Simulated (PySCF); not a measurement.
**How the numerical set-up moves the result for SrBr**

Aim: see how much the energy and properties of SrBr depend on the numerical set-up.

Program: PySCF 2.14.0. Level of theory: each script names its method and basis. These are calculated values, not measurements.

6 further runs of the same task are left out: 1 for a known fault of the program, 5 that didn't finish.

### Step 1. Where the work starts

SrBr: 2 atoms, charge 0, spin multiplicity 2.

Bond lengths: Sr1–Br2 2.627 Å.

### Step 2. The base run

The input, input.py:

```python
from pyscf import gto, scf, mp

mol = gto.M(
    atom='Sr 0 0 0; Br 0 0 2.627',
    basis='def2-svp',
    ecp={'Sr': 'def2-svp'},
    charge=0,
    spin=1,
    symmetry=True,
    verbose=4,
)
mf = scf.UHF(mol)
mf.kernel()
mp.MP2(mf, frozen=9).kernel()
mf.dip_moment()
print('orbital energies (hartree):', [e[max(0, n-3):n+3].round(4) for e, n in zip(mf.mo_energy, mol.nelec)])
```

Started as:

```
OMP_NUM_THREADS=1 python input.py
```

Its log is not repeated here.

In short: E(SCF) = -2602.536850 Eh, 12 cycles, E(MP2) − E(SCF) = -0.29985 Eh, ⟨S²⟩ = 0.751, μ = 3.95 D (of the SCF density).

The bond length is a typed value, not an optimised one.

### Step 3. Cartesian functions on

Edit 1 changes Cartesian functions: off → on.

input.py, as its differences from that of step 2:

```diff
@@ -9,2 +9,3 @@
     symmetry=True,
+    cart=True,
     verbose=4,
```

Started as:

```
OMP_NUM_THREADS=1 python input.py
```

Standard output, cut to the lines that bear on the results:

```text
[lines on the frontier levels of each cycle are left out]
WARN: This version does not support symmetry Coov for cartesian GTO basis. Its subgroup C2v is used

PySCF version 2.14.0

[INPUT] verbose = 4
[INPUT] num. atoms = 2
[INPUT] num. electrons = 45
[INPUT] charge = 0
[INPUT] spin (= nelec alpha-beta = 2S) = 1
[INPUT] symmetry True subgroup None
[INPUT] Mole.unit = angstrom
[INPUT] Cartesian GTO integrals (6d 10f)
[INPUT] Symbol           X                Y                Z      unit          X                Y                Z       unit  Magmom
[INPUT]  1 Sr     0.000000000000   0.000000000000   0.000000000000 AA    0.000000000000   0.000000000000   0.000000000000 Bohr   0.0
[INPUT]  2 Br     0.000000000000   0.000000000000   2.627000000000 AA    0.000000000000   0.000000000000   4.964310529232 Bohr   0.0

nuclear repulsion = 70.5032446981348
point group symmetry = Coov, use subgroup C2v
symmetry origin: [0.         0.         2.38014888]
symmetry axis x: [1. 0. 0.]
symmetry axis y: [0. 1. 0.]
symmetry axis z: [0. 0. 1.]
num. orbitals of irrep A1 = 31
num. orbitals of irrep A2 = 5
num. orbitals of irrep B1 = 12
num. orbitals of irrep B2 = 12
number of shells = 21
number of NR pGTOs = 134
number of NR cGTOs = 60
basis = def2-svp
ecp = {'Sr': 'def2-svp'}

******** <class 'pyscf.scf.uhf_symm.SymAdaptedUHF'> ********
method = SymAdaptedUHF
initial guess = minao
damping factor = 0
level_shift factor = 0
DIIS = <class 'pyscf.scf.diis.CDIIS'>
diis_start_cycle = 1
diis_space = 8
diis_damp = 0
SCF conv_tol = 1e-09
SCF conv_tol_grad = None
SCF max_cycles = 50
direct_scf = True
direct_scf_tol = 1e-13
number electrons alpha = 23  beta = 22
Freeze 0 electrons in irreps []
    45 free electrons in irreps A1 A2 B1 B2
Set gradient conv threshold to 3.16228e-05
init E= -2589.9690478593

cycle= 1 E= -2602.13952849391  delta_E= -12.2  |g|= 0.739  |ddm|= 12.2
cycle= 2 E= -2602.50494438284  delta_E= -0.365  |g|= 0.217  |ddm|= 10.3
cycle= 3 E= -2602.53656804444  delta_E= -0.0316  |g|= 0.076  |ddm|= 1.45
cycle= 4 E= -2602.53927955375  delta_E= -0.00271  |g|= 0.0161  |ddm|= 0.293
cycle= 5 E= -2602.5399669641  delta_E= -0.000687  |g|= 0.00636  |ddm|= 0.159
cycle= 6 E= -2602.54017677303  delta_E= -0.00021  |g|= 0.00273  |ddm|= 0.155
cycle= 7 E= -2602.54022605146  delta_E= -4.93e-05  |g|= 0.00116  |ddm|= 0.131
cycle= 8 E= -2602.54023686376  delta_E= -1.08e-05  |g|= 0.000678  |ddm|= 0.0226
cycle= 9 E= -2602.54024152547  delta_E= -4.66e-06  |g|= 0.000164  |ddm|= 0.0157
cycle= 10 E= -2602.54024177561  delta_E= -2.5e-07  |g|= 3.45e-05  |ddm|= 0.0111
cycle= 11 E= -2602.54024178202  delta_E= -6.41e-09  |g|= 6.03e-06  |ddm|= 0.00111
cycle= 12 E= -2602.54024178214  delta_E= -1.26e-10  |g|= 1.69e-06  |ddm|= 0.000493
Extra cycle  E= -2602.54024178215  delta_E= -9.09e-12  |g|= 8.32e-07  |ddm|= 3.08e-05
converged SCF energy = -2602.54024178215  <S^2> = 0.75058916  2S+1 = 2.0005891

******** <class 'pyscf.mp.ump2.UMP2'> ********
nocc = (np.int64(14), np.int64(13)), nmo = (51, 51)
frozen orbitals 9
E(UMP2) = -2602.84977588945  E_corr = -0.30953410729513
E(SCS-UMP2) = -2602.82400073864  E_corr = -0.28375895648897
E_corr(same-spin) = -0.10117150645983
E_corr(oppo-spin) = -0.2083626008353
Dipole moment(X, Y, Z, Debye):  0.00000,  0.00000, -3.93632
orbital energies (hartree): [array([-0.3788, -0.3788, -0.1984,  0.0114,  0.0114,  0.0311]), array([-0.3971, -0.3791, -0.3791, -0.0005,  0.0488,  0.0488])]
```

Run time: 1.2 s. Hardware: 1 thread of Arm Neoverse V2, shared host; peak memory 0.14 GiB.

Outcome: E(SCF) = -2602.540242 Eh (-0.0923 eV from the base), 12 cycles, E(MP2) − E(SCF) = -0.30953 Eh, ⟨S²⟩ = 0.751, μ = 3.94 D (of the SCF density).

### Step 4. 3-21g (core potential off)

Edit 2 changes basis set: def2-svp → 3-21g; core potential: on → off; frozen orbitals: 9 → 18. The core potential changes with it: totals don't compare.

input.py, as its differences from that of step 2:

```diff
@@ -4,4 +4,3 @@
     atom='Sr 0 0 0; Br 0 0 2.627',
-    basis='def2-svp',
-    ecp={'Sr': 'def2-svp'},
+    basis='3-21g',
     charge=0,
@@ -13,3 +12,3 @@
 mf.kernel()
-mp.MP2(mf, frozen=9).kernel()
+mp.MP2(mf, frozen=18).kernel()
 mf.dip_moment()
```

Started as:

```
OMP_NUM_THREADS=1 python input.py
```

Standard output, cut to the lines that bear on the results:

```text
[lines on the frontier levels of each cycle are left out]
[... 4 set-up lines left out, the same as in an earlier log ...]
[INPUT] num. electrons = 73
[... 8 set-up lines left out, the same as in an earlier log ...]
nuclear repulsion = 267.912329852912
point group symmetry = Coov
[... 4 set-up lines left out, the same as in an earlier log ...]
num. orbitals of irrep A1 = 22
num. orbitals of irrep E1x = 11
num. orbitals of irrep E1y = 11
num. orbitals of irrep E2x = 2
num. orbitals of irrep E2y = 2
number of shells = 22
number of NR pGTOs = 120
number of NR cGTOs = 48
basis = 3-21g
ecp = {}
[... 15 set-up lines left out, the same as in an earlier log ...]
number electrons alpha = 37  beta = 36
[... 1 set-up line left out, the same as in an earlier log ...]
    73 free electrons in irreps A1 E1x E1y E2x E2y
[... 1 set-up line left out, the same as in an earlier log ...]
init E= -5670.72462188437

cycle= 1 E= -5677.15447132445  delta_E= -6.43  |g|= 0.208  |ddm|= 1.14
cycle= 2 E= -5677.19143345548  delta_E= -0.037  |g|= 0.056  |ddm|= 0.547
cycle= 3 E= -5677.19536820527  delta_E= -0.00393  |g|= 0.0148  |ddm|= 0.162
cycle= 4 E= -5677.19668736671  delta_E= -0.00132  |g|= 0.00412  |ddm|= 0.152
cycle= 5 E= -5677.19678347195  delta_E= -9.61e-05  |g|= 0.000799  |ddm|= 0.0516
cycle= 6 E= -5677.19678570376  delta_E= -2.23e-06  |g|= 0.000189  |ddm|= 0.00776
cycle= 7 E= -5677.1967858172  delta_E= -1.13e-07  |g|= 2.28e-05  |ddm|= 0.00218
cycle= 8 E= -5677.19678581913  delta_E= -1.93e-09  |g|= 5.68e-06  |ddm|= 0.000268
cycle= 9 E= -5677.19678581928  delta_E= -1.47e-10  |g|= 1.54e-06  |ddm|= 7.7e-05
Extra cycle  E= -5677.19678581929  delta_E= -8.19e-12  |g|= 7.95e-07  |ddm|= 1.05e-05
converged SCF energy = -5677.19678581929  <S^2> = 0.75095287  2S+1 = 2.0009526

******** <class 'pyscf.mp.ump2.UMP2'> ********
nocc = (np.int64(19), np.int64(18)), nmo = (30, 30)
frozen orbitals 18
E(UMP2) = -5677.22988603124  E_corr = -0.0331002119532064
E(SCS-UMP2) = -5677.22973733384  E_corr = -0.0329515145547135
E_corr(same-spin) = -0.00781008437207793
E_corr(oppo-spin) = -0.0252901275811285
Dipole moment(X, Y, Z, Debye):  0.00000,  0.00000, -5.84260
orbital energies (hartree): [array([-0.3489, -0.3489, -0.2108,  0.0104,  0.0104,  0.0514]), array([-0.3595, -0.3494, -0.3494, -0.0076,  0.0317,  0.0317])]
```

Wall time 0.86 s (1 thread of Arm Neoverse V2, shared host).

Result: E(SCF) = -5677.196786 Eh, 9 cycles, E(MP2) − E(SCF) = -0.03310 Eh, ⟨S²⟩ = 0.751, μ = 5.84 D (of the SCF density).

No relativity is included for the heavy element. 

### Step 5. Density fitting auto

Edit 3 changes density fitting: none → auto.

input.py, as its differences from that of step 2:

```diff
@@ -12,2 +12,3 @@
 mf = scf.UHF(mol)
+mf = mf.density_fit()
 mf.kernel()
```

Started as:

```
OMP_NUM_THREADS=1 python input.py
```

Standard output, cut to the lines that bear on the results:

```text
[lines on the frontier levels of each cycle are left out]
[... 19 set-up lines left out, the same as in an earlier log ...]
num. orbitals of irrep A1 = 21
num. orbitals of irrep E1x = 12
num. orbitals of irrep E1y = 12
num. orbitals of irrep E2x = 5
num. orbitals of irrep E2y = 5
[... 1 set-up line left out, the same as in an earlier log ...]
number of NR pGTOs = 123
number of NR cGTOs = 55
[... 3 set-up lines left out, the same as in an earlier log ...]
******** <class 'pyscf.df.df_jk.DFSymAdaptedUHF'> ********
method = DFSymAdaptedUHF
[... 10 set-up lines left out, the same as in an earlier log ...]
direct_scf = False
[... 2 set-up lines left out, the same as in an earlier log ...]
    45 free electrons in irreps A1 E1x E1y E2x E2y
[... 1 set-up line left out, the same as in an earlier log ...]
******** <class 'pyscf.df.df.DF'> ********
auxbasis = def2-svp-jkfit
init E= -2590.15892847756

cycle= 1 E= -2602.14983239419  delta_E=  -12  |g|= 0.697  |ddm|= 4.53
cycle= 2 E= -2602.50307814922  delta_E= -0.353  |g|= 0.219  |ddm|= 3.88
cycle= 3 E= -2602.53326906219  delta_E= -0.0302  |g|= 0.0744  |ddm|= 0.458
cycle= 4 E= -2602.53588757242  delta_E= -0.00262  |g|= 0.0151  |ddm|= 0.203
cycle= 5 E= -2602.53654273035  delta_E= -0.000655  |g|= 0.00619  |ddm|= 0.138
cycle= 6 E= -2602.53675283634  delta_E= -0.00021  |g|= 0.00238  |ddm|= 0.0919
cycle= 7 E= -2602.53679055596  delta_E= -3.77e-05  |g|= 0.00111  |ddm|= 0.0269
cycle= 8 E= -2602.53680111284  delta_E= -1.06e-05  |g|= 0.000623  |ddm|= 0.00879
cycle= 9 E= -2602.53680513483  delta_E= -4.02e-06  |g|= 0.000139  |ddm|= 0.00858
cycle= 10 E= -2602.53680531191  delta_E= -1.77e-07  |g|= 2.55e-05  |ddm|= 0.00224
cycle= 11 E= -2602.53680531483  delta_E= -2.92e-09  |g|= 5.17e-06  |ddm|= 0.000324
cycle= 12 E= -2602.53680531492  delta_E= -8.64e-11  |g|= 1.3e-06  |ddm|= 4.02e-05
Extra cycle  E= -2602.53680531493  delta_E= -1.09e-11  |g|= 5.89e-07  |ddm|= 5.05e-06
converged SCF energy = -2602.53680531493  <S^2> = 0.7505813  2S+1 = 2.0005812

******** <class 'pyscf.mp.dfump2.DFUMP2'> ********
nocc = (np.int64(14), np.int64(13)), nmo = (46, 46)
frozen orbitals 9
E(DFUMP2) = -2602.83665809817  E_corr = -0.299852783241796
E(SCS-DFUMP2) = -2602.81185634467  E_corr = -0.275051029745592
E_corr(same-spin) = -0.0978142040129576
E_corr(oppo-spin) = -0.202038579228839
Dipole moment(X, Y, Z, Debye):  0.00000,  0.00000, -3.95006
orbital energies (hartree): [array([-0.3789, -0.3789, -0.1986,  0.0114,  0.0114,  0.0312]), array([-3.971e-01, -3.792e-01, -3.792e-01, -2.000e-04,  4.880e-02,
        4.880e-02])]
```

Wall time 1.1 s (1 thread of Arm Neoverse V2, shared host).

This run: E(SCF) = -2602.536805 Eh (+0.0012 eV from the base), 12 cycles, E(MP2) − E(SCF) = -0.29985 Eh, ⟨S²⟩ = 0.751, μ = 3.95 D (of the SCF density).

### Step 6. All runs together

```
                       run  E(SCF) (hartree)  from base (eV)  cycles  gap, α spin (eV)  SCF dipole (D)  functions                           after the SCF
                      base      -2602.536850               0      12              5.71            3.95         55  MP2 correlation -8.159 eV, core frozen
    Cartesian functions on      -2602.540242         -0.0923      12              5.71            3.94         60  MP2 correlation -8.423 eV, core frozen
3-21g (core potential off)      -5677.196786  not comparable       9              6.02            5.84         48  MP2 correlation -0.901 eV, core frozen
      density fitting auto      -2602.536805         +0.0012      12              5.71            3.95         55  MP2 correlation -8.159 eV, core frozen
```

Wall time on 1 thread of Arm Neoverse V2, shared host, start-up included: base 1.2 s; Cartesian functions on 1.2 s; 3-21g (core potential off) 0.86 s; density fitting auto 1.1 s.

The largest comparable shift of the SCF energy, -0.092 eV, comes with the run “Cartesian functions on”.
